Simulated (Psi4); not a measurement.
# One shape, several levels: SeF (Selenium monofluoride)

Aim: a comparison of 4 runs (UB3LYP/6-31G*, UMP2/aug-cc-pVTZ, UMP2.5/aug-cc-pVDZ-DK) of SeF (Selenium monofluoride). 

Program for the calculation: Psi4 1.11.

### Step 1. The molecule

SeF has 2 atoms, charge 0, and is taken as a doublet. As SMILES, `F[Se]`. Geometry: a GFN2-xTB relaxation, a rough one for these elements and not checked as a minimum.

Bond lengths: F1–Se2 1.808 Å.

### Step 2. Energy and gradient at UB3LYP/6-31G(d) (Cartesian functions) (run 1)

run_ase.py

```python
import numpy as np
from ase.calculators.psi4 import Psi4
from ase import Atoms

mol = Atoms(['F', 'Se'], positions=[
    [0.000000, 0.000000, 0.000000],
    [0.000000, 0.000000, 1.807610],
])
calc = Psi4(atoms=mol, method='b3lyp', basis='6-31G*', memory='1600MB', num_threads=1, charge=0, multiplicity=2, label='fse', reference='uks')
calc.psi4.set_options({'puream': False, 'e_convergence': 1e-09, 'd_convergence': 1e-08, 'scf_type': 'pk', 'dft_radial_points': 99, 'dft_spherical_points': 590, 'maxiter': 200})
mol.calc = calc

forces = mol.get_forces()
print(f'energy: {mol.get_potential_energy():.6f} eV')
print('forces / eV A^-1')
print(np.round(forces, 5))
```

On the command line:

```bash
$ python run_ase.py
```

fse.dat:

```text
[...]
  Running in c1 symmetry.
[...]
  Nuclear repulsion =   89.581395580363022
[...]
  Multiplicity = 2
[...]
  Nalpha       = 22
  Nbeta        = 21
[...]
    Number of basis functions: 50
[...]
   @UKS iter   1: -2500.44741033606624   -2.21416e+00   4.47875e-02 ADIIS/DIIS
[...]
   @UKS iter  13: -2501.07328803163773   -9.09495e-13   1.67308e-09 DIIS
[...]
   @S^2 Observed:                7.518675561E-01
[...]
    Orbital Energies [Eh]
    ---------------------
    Alpha Occupied:
       1A   -453.969711     2A    -58.162249     3A    -52.221229
       4A    -52.220882     5A    -52.214830     6A    -24.710136
       7A     -7.895473     8A     -5.843589     9A     -5.840082
      10A     -5.821884    11A     -2.178468    12A     -2.177644
      13A     -2.163967    14A     -2.160292    15A     -2.156843
      16A     -1.172590    17A     -0.706800    18A     -0.459671
      19A     -0.440033    20A     -0.424530    21A     -0.294368
      22A     -0.255797
    Alpha Virtual:
      23A     -0.094901    24A      0.139551    25A      0.242857
[...]
  @UKS Final Energy: -2501.07328803163773
   => Energetics <=
    Nuclear Repulsion Energy =             89.5813955803630222
    One-Electron Energy =               -3659.5561434947740054
    Two-Electron Energy =                1147.3868192989002637
    DFT Exchange-Correlation Energy =     -78.4853594161266699
    Empirical Dispersion Energy =           0.0000000000000000
    VV10 Nonlocal Energy =                  0.0000000000000000
    Total Energy =                      -2501.0732880316377305
[...]
 Multipole Moments:
 ------------------------------------------------------------------------------------
     Multipole            Electronic (a.u.)      Nuclear  (a.u.)        Total (a.u.)
 ------------------------------------------------------------------------------------
 L = 1.  Multiply by 2.5417464519 to convert [e a0] to [Debye]
 Dipole X            :          0.0000000            0.0000000            0.0000000
 Dipole Y            :          0.0000000            0.0000000            0.0000000
 Dipole Z            :          3.1696426           -2.5314156            0.6382269
 Magnitude           :                                                    0.6382269
[...]
  -Total Gradient:
     Atom            X                  Y                   Z
    ------   -----------------  -----------------  -----------------
       1        0.000000000000    -0.000000000000    -0.020180446099
       2       -0.000000000001    -0.000000000000     0.020183510525
[...]
```

On the terminal:

```text
energy: -68057.670716 eV
forces / eV A^-1
[[-0.       0.       1.03772]
 [ 0.       0.      -1.03788]]
```

Wall time 6.3 s (1 thread of AMD EPYC 9B14 (Zen 4), shared host); peak memory 0.39 GiB.

### Step 3. A single-point energy at UMP2/aug-cc-pVTZ (density fitting for correlation) (run 2)

fse.xyz

```xyz
2
FSe
F      0.000000     0.000000     0.000000
Se     0.000000     0.000000     1.807610
```

run.py

```python
import psi4

psi4.set_memory('1600 MB')
psi4.set_num_threads(1)
psi4.set_output_file('run.log', False)

with open('fse.xyz') as f:
    atoms = ''.join(f.readlines()[2:])
molecule = psi4.geometry('0 2\n' + atoms + 'symmetry c1')

psi4.set_options({
    'reference': 'uhf',
    'scf_type': 'pk',
    'freeze_core': True,
    'mp2_type': 'df',
})

E = psi4.energy("mp2/aug-cc-pVTZ", molecule=molecule)
print('E =', round(E, 9))
```

On the command line:

```bash
$ python run.py
```

run.log:

```text
[...]
  Running in c1 symmetry.
[...]
  Nuclear repulsion =   89.581395580363022
[...]
  Multiplicity = 2
[...]
  Nalpha       = 22
  Nbeta        = 21
[...]
    Number of basis functions: 105
[...]
   @UHF iter   1: -2499.00768266776095   -3.23425e+00   1.23140e-02 DIIS/ADIIS
[...]
   @UHF iter  14: -2499.32386405212264   -7.73070e-12   8.98521e-09 DIIS
[...]
   @S^2 Observed:                7.629403933E-01
[...]
    Orbital Energies [Eh]
    ---------------------
    Alpha Occupied:
       1A   -460.924651     2A    -60.722660     3A    -54.326915
       4A    -54.323590     5A    -54.320681     6A    -26.301698
       7A     -8.988580     8A     -6.728425     9A     -6.720358
      10A     -6.707756    11A     -2.717006    12A     -2.715637
      13A     -2.700958    14A     -2.698616    15A     -2.694658
      16A     -1.571028    17A     -0.937923    18A     -0.672282
      19A     -0.662665    20A     -0.628287    21A     -0.453459
      22A     -0.391445
    Alpha Virtual:
      23A      0.022841    24A      0.065066    25A      0.073314
[...]
  @UHF Final Energy: -2499.32386405212264
   => Energetics <=
    Nuclear Repulsion Energy =             89.5813955803630222
    One-Electron Energy =               -3660.6854839431007349
    Two-Electron Energy =                1071.7802243106152673
    Total Energy =                      -2499.3238640521226444
  UHF NO Occupations:
  HONO-2 :   20  A 1.9993646
  HONO-1 :   21  A 1.9946073
[...]
 Multipole Moments:
 ------------------------------------------------------------------------------------
     Multipole            Electronic (a.u.)      Nuclear  (a.u.)        Total (a.u.)
 ------------------------------------------------------------------------------------
 L = 1.  Multiply by 2.5417464519 to convert [e a0] to [Debye]
 Dipole X            :          0.0000000            0.0000000            0.0000000
 Dipole Y            :         -0.0000000            0.0000000           -0.0000000
 Dipole Z            :          3.3883377           -2.5314156            0.8569221
 Magnitude           :                                                    0.8569221
[...]
```

On the terminal:

```text
E = -2499.781914484
```

It took 14 s on 1 thread of AMD EPYC 9B14 (Zen 4), shared host; peak memory 1.2 GiB.

Run 3 isn't shown in full; the table further down has it.

### Step 4. A single-point energy at UMP2.5/aug-cc-pVDZ-DK (fitted SCF) (run 4)

job.json

```json
{
  "schema_name": "qcschema_input",
  "schema_version": 1,
  "molecule": {
    "schema_name": "qcschema_molecule",
    "schema_version": 2,
    "symbols": ["F", "Se"],
    "geometry": [0.0, 0.0, 0.0, 0.0, 0.0, 3.41588784],
    "molecular_charge": 0,
    "molecular_multiplicity": 2
  },
  "driver": "energy",
  "model": {
    "method": "mp2.5",
    "basis": "aug-cc-pVDZ-DK"
  },
  "keywords": {
    "reference": "uhf",
    "scf_type": "disk_df",
    "freeze_core": true,
    "mp_type": "conv"
  }
}
```

On the command line:

```bash
$ psi4 --qcschema job.json -n 1 --memory 1600MB
```

stdout:

```text
[...]
  Running in c2v symmetry.
[...]
  Nuclear repulsion =   89.581395623341095
[...]
  Multiplicity = 2
[...]
  Nalpha       = 22
  Nbeta        = 21
[...]
    Number of basis functions: 59
[...]
   @DF-UHF iter   1: -2482.27227588457026   -3.29590e+00   2.21123e-02 DIIS/ADIIS
[...]
   @DF-UHF iter  15: -2482.44803372729712   -1.36424e-12   8.31151e-09 DIIS
[...]
   @S^2 Observed:                7.605288202E-01
[...]
    Orbital Energies [Eh]
    ---------------------
    Alpha Occupied:
       1A1  -452.603094     2A1   -59.482244     1B1   -53.947343
       3A1   -53.943231     1B2   -53.940799     4A1   -26.305554
       5A1    -8.785115     2B1    -6.690814     6A1    -6.682066
       2B2    -6.669162     7A1    -2.694321     3B1    -2.692854
       3B2    -2.677219     1A2    -2.674734     8A1    -2.670516
       9A1    -1.577652    10A1    -0.927657     4B1    -0.674049
       4B2    -0.664117    11A1    -0.628543     5B1    -0.452612
       5B2    -0.393175
    Alpha Virtual:
      12A1     0.023550     6B1     0.093110    13A1     0.094682
[...]
  @DF-UHF Final Energy: -2482.44803372729712
   => Energetics <=
    Nuclear Repulsion Energy =             89.5813956233410948
    One-Electron Energy =               -3649.2096740895963194
    Two-Electron Energy =                1077.1802447389584358
    Total Energy =                      -2482.4480337272971155
  UHF NO Occupations:
  HONO-2 :    4 B1 1.9997473
  HONO-1 :   11 A1 1.9953276
[...]
 Multipole Moments:
 ------------------------------------------------------------------------------------
     Multipole            Electronic (a.u.)      Nuclear  (a.u.)        Total (a.u.)
 ------------------------------------------------------------------------------------
 L = 1.  Multiply by 2.5417464519 to convert [e a0] to [Debye]
 Dipole X            :          0.0000000            0.0000000            0.0000000
 Dipole Y            :          0.0000000            0.0000000            0.0000000
 Dipole Z            :          3.3704919           -2.5314156            0.8390763
 Magnitude           :                                                    0.8390763
[...]
	SCS-MP2 Total Energy (a.u.)        : -2482.76432524905249
	SOS-MP2 Total Energy (a.u.)        : -2482.75799385966729
	SCSN-MP2 Total Energy (a.u.)       : -2482.60735496316602
[...]
	SOS-PI-MP2 Total Energy (a.u.)     : -2482.78183694677227
[...]
	MP2 Total Energy (a.u.)            : -2482.77698802782197
[...]
```

The result, in JSON:

```text
{
 "driver": "energy",
 "model": {
  "method": "mp2.5",
  "basis": "aug-cc-pVDZ-DK"
 },
 "success": true,
 "return_result": -2482.7794378266594,
 "properties": {
  "calcinfo_nbasis": 59,
  "calcinfo_nmo": 59,
  "calcinfo_nalpha": 22,
  "calcinfo_nbeta": 21,
  "calcinfo_natom": 2,
  "nuclear_repulsion_energy": 89.5813956233411,
  "return_energy": -2482.7794378266594,
  "scf_one_electron_energy": -3649.2096740895963,
  "scf_two_electron_energy": 1077.1802447389584,
  "scf_dipole_moment": [0.0, 0.0, 0.8390763121449698],
  "scf_total_energy": -2482.448033727297,
  "scf_iterations": 15,
  "mp2_same_spin_correlation_energy": -0.0905234294710015,
  "mp2_opposite_spin_correlation_energy": -0.2384308710538432,
  "mp2_singles_energy": 0.0,
  "mp2_doubles_energy": -0.32895430052484476,
  "mp2_correlation_energy": -0.3289543005248561,
  "mp2_total_energy": -2482.776988027822
 }
}
```

Wall time 6.3 s (1 thread of AMD EPYC 9B14 (Zen 4), shared host); peak memory 0.34 GiB.

### Step 5. Overview of the runs

| run | level | task | Cartesian functions | energy (Eh) | HOMO energy (eV) | LUMO energy (eV) | ⟨S²⟩ | wall time |
| --- | --- | --- | --- | --- | --- | --- | --- | --- |
| 1 | UB3LYP/6-31G* (Cartesian functions) | gradient | yes | -2501.073288 | -6.65 | -4.82 | 0.752 | 6.3 s |
| 2 | UMP2/aug-cc-pVTZ (density fitting for correlation) | energy | no | -2499.781914 | -10.17 | -0.61 | 0.763 | 14 s |
| 3 | UMP2.5/aug-cc-pVDZ-DK (DKH2, fitted SCF) | energy | no | -2527.723326 | -10.12 | -0.69 | 0.759 | 5.1 s |
| 4 | UMP2.5/aug-cc-pVDZ-DK (fitted SCF) | energy | no | -2482.779438 | -10.15 | -0.75 | 0.761 | 6.3 s |

### Step 6. Outcome

```
                                                         quantity           value
                                              run 4: total energy  -2482.77944 Eh
run 4: HOMO energy (Hartree–Fock orbitals) (highest over α and β)       -10.15 eV
 run 4: LUMO energy (Hartree–Fock orbitals) (lowest over α and β)        -0.75 eV
              run 4: correlation energy (10 core orbitals frozen)      -331.4 mEh
                         run 4: ⟨S²⟩ of the reference determinant           0.761
```

What this shows: Some runs of one species differ in core potentials or relativity; totals across that change don't compare. In run 4 relativity is left out where basis or elements ask for it. All runs together took 32 s, the longest 14 s.
